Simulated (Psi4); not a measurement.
**CH2BFN− (SMILES N#C[BH2-]F): wB97M-V/6-311+G(d,p)**

What is the vertical singlet–triplet gap of CH2BFN− at wB97M-V/6-311+G**? 

The results are computed with Psi4 1.11.

1 further run of the same task is left out (set aside as unsound or not needed).

### 1 Starting point

The species is CH2BFN− (6 atoms), meant as a singlet with charge -1. SMILES: `N#C[BH2-]F`. The shape is that of a GFN2-xTB optimisation.

Bond lengths: N1–C2 1.156 Å, C2–B3 1.571 Å, B3–F4 1.445 Å, B3–H5 1.222 Å, B3–H6 1.222 Å. Angles: N1–C2–B3 177.0°, C2–B3–F4 110.2°, C2–B3–H5 108.7°, C2–B3–H6 108.7°, F4–B3–H5 108.8°, F4–B3–H6 108.8°, H5–B3–H6 111.7°.

### 2 A single-point energy at wB97M-V/6-311+G(d,p)

Contents of input.in:

```
memory 1600 mb

molecule {
  -1 1
  N      1.36515705    -3.66094752     1.55050139
  C      0.63251023    -1.77103243     0.73693650
  B     -0.22839230     0.86334028    -0.32495730
  F     -2.74261622     0.67969669    -1.37445450
  H      1.23045737     1.50044254    -1.99761059
  H     -0.25713503     2.38848154     1.40956561
  units bohr
  symmetry c1
}

set {
  basis 6-311+G**
  puream true
  e_convergence 1e-09
  d_convergence 1e-08
  scf_type pk
  dft_radial_points 99
  dft_spherical_points 590
}

energy('wb97m-v')
```

Launch:

```console
$ psi4 -n 1 input.in input.out
```

input.out:

```text
[...]
  Running in c1 symmetry.
[...]
  Nuclear repulsion =   87.630670142142932
[...]
  Multiplicity = 1
[...]
  Nalpha       = 15
  Nbeta        = 15
[...]
    Number of basis functions: 100
[...]
   @RKS iter   1:  -218.69674880995581   -1.15457e+00   5.85501e-03 DIIS/ADIIS
[...]
   @RKS iter  12:  -218.85831796011001   -1.56319e-11   6.15997e-09 DIIS
[...]
    Orbital Energies [Eh]
    ---------------------
    Doubly Occupied:
       1A    -24.654873     2A    -14.307824     3A    -10.167409
       4A     -6.704640     5A     -1.077348     6A     -0.837667
       7A     -0.499198     8A     -0.376730     9A     -0.337131
      10A     -0.337048    11A     -0.299351    12A     -0.265160
      13A     -0.251781    14A     -0.229331    15A     -0.184030
[...]
  @RKS Final Energy:  -218.85831796011001
   => Energetics <=
    Nuclear Repulsion Energy =             87.6306701421429324
    One-Electron Energy =                -479.5051719813601494
    Two-Electron Energy =                 192.7633182788064516
    DFT Exchange-Correlation Energy =     -19.8688749750731688
    Empirical Dispersion Energy =           0.0000000000000000
    VV10 Nonlocal Energy =                  0.1217405753738955
    Total Energy =                       -218.8583179601100142
[...]
 Multipole Moments:
 ------------------------------------------------------------------------------------
     Multipole            Electronic (a.u.)      Nuclear  (a.u.)        Total (a.u.)
 ------------------------------------------------------------------------------------
 L = 1.  Multiply by 2.5417464519 to convert [e a0] to [Debye]
 Dipole X            :         -2.2335484            1.9589977           -0.2745507
 Dipole Y            :         -1.0989417            1.1493628            0.0504211
 Dipole Z            :         -0.6897381            0.5560776           -0.1336605
 Magnitude           :                                                    0.3094923
[...]
```

It took 66 s on 1 thread of AMD EPYC 9R45 (Zen 5), shared host; peak memory 0.86 GiB.

### 3 The triplet at the same level

Contents of ch2bfn.xyz:

```xyz
6
CH2BFN
N      0.722410    -1.937290     0.820490
C      0.334710    -0.937190     0.389970
B     -0.120860     0.456860    -0.171960
F     -1.451330     0.359680    -0.727330
H      0.651130     0.794000    -1.057090
H     -0.136070     1.263930     0.745910
```

Contents of run.py:

```python
import psi4

psi4.set_memory(1600000000)
psi4.set_num_threads(1)
psi4.set_output_file('ch2bfn.out', False)

with open('ch2bfn.xyz') as f:
    atoms = ''.join(f.readlines()[2:])
mol = psi4.geometry('-1 3\n' + atoms + 'symmetry c1\nno_reorient\nno_com')

options = {'reference': 'uks', 'puream': True, 'e_convergence': 1e-09, 'd_convergence': 1e-08, 'scf_type': 'pk', 'dft_radial_points': 99, 'dft_spherical_points': 590, 'maxiter': 200}
psi4.set_options(options)

energy_value = psi4.energy("wb97m-v/6-311+G**", molecule=mol)
print(f'wb97m-v/6-311+G** energy: {energy_value:.10f} Eh')
```

Launch:

```console
$ python run.py
```

ch2bfn.out:

```text
[...]
  Running in c1 symmetry.
[...]
  Nuclear repulsion =   87.630670084600936
[...]
  Multiplicity = 3
[...]
  Nalpha       = 16
  Nbeta        = 14
[...]
    Number of basis functions: 100
[...]
   @UKS iter   1:  -218.32256597953821   -7.80386e-01   7.07761e-03 ADIIS/DIIS
[...]
   @UKS iter  24:  -218.63035101285305   -2.11173e-11   9.65288e-09 DIIS
[...]
   @S^2 Observed:                2.009909801E+00
[...]
    Orbital Energies [Eh]
    ---------------------
    Alpha Occupied:
       1A    -24.779273     2A    -14.382602     3A    -10.231251
       4A     -6.825115     5A     -1.190946     6A     -0.908810
       7A     -0.603511     8A     -0.475501     9A     -0.459387
      10A     -0.450477    11A     -0.378188    12A     -0.357528
      13A     -0.331497    14A     -0.320520    15A     -0.305036
      16A      0.039442
    Alpha Virtual:
      17A      0.156769    18A      0.156982    19A      0.163867
      20A      0.195100    21A      0.208278    22A      0.221393
      23A      0.221655    24A      0.241908    25A      0.261431
[...]
  @UKS Final Energy:  -218.63035101285305
   => Energetics <=
    Nuclear Repulsion Energy =             87.6306700846009363
    One-Electron Energy =                -476.7585300476984571
    Two-Electron Energy =                 190.1022460573350656
    DFT Exchange-Correlation Energy =     -19.7254831184897093
    Empirical Dispersion Energy =           0.0000000000000000
    VV10 Nonlocal Energy =                  0.1207460113991203
    Total Energy =                       -218.6303510128530547
[...]
 Multipole Moments:
 ------------------------------------------------------------------------------------
     Multipole            Electronic (a.u.)      Nuclear  (a.u.)        Total (a.u.)
 ------------------------------------------------------------------------------------
 L = 1.  Multiply by 2.5417464519 to convert [e a0] to [Debye]
 Dipole X            :         11.7801385          -11.5010244            0.2791141
 Dipole Y            :         21.9754130          -21.9299315            0.0454814
 Dipole Z            :         -0.5834039            0.6922067            0.1088027
 Magnitude           :                                                    0.3030038
[...]
```

On the terminal:

```text
wb97m-v/6-311+G** energy: -218.6303510129 Eh
```

It took 2.6 min on 1 thread of AMD EPYC 9R45 (Zen 5), shared host; peak memory 0.87 GiB.

### 4 What came out

Level: wB97M-V/6-311+G**.

| quantity | value |
| --- | --- |
| singlet: total energy | -218.85832 Eh |
| singlet: HOMO energy | -5.01 eV |
| singlet: LUMO energy | 4.35 eV |
| singlet: HOMO–LUMO gap (to an unbound level, set by the basis) | 9.36 eV |
| triplet: total energy | -218.63035 Eh |
| triplet: HOMO energy (highest over α and β) | 1.07 eV |
| triplet: ⟨S²⟩ | 2.010 |
| vertical energy of the triplet above the singlet | 6.203 eV |

In words: At this shape the triplet lies 6.20 eV (599 kJ/mol) above the singlet. For an anion a state so high probably lies above electron detachment. The HOMO (triplet) lies at positive energy, 1.07 eV; only total energies tell whether the electron is bound.
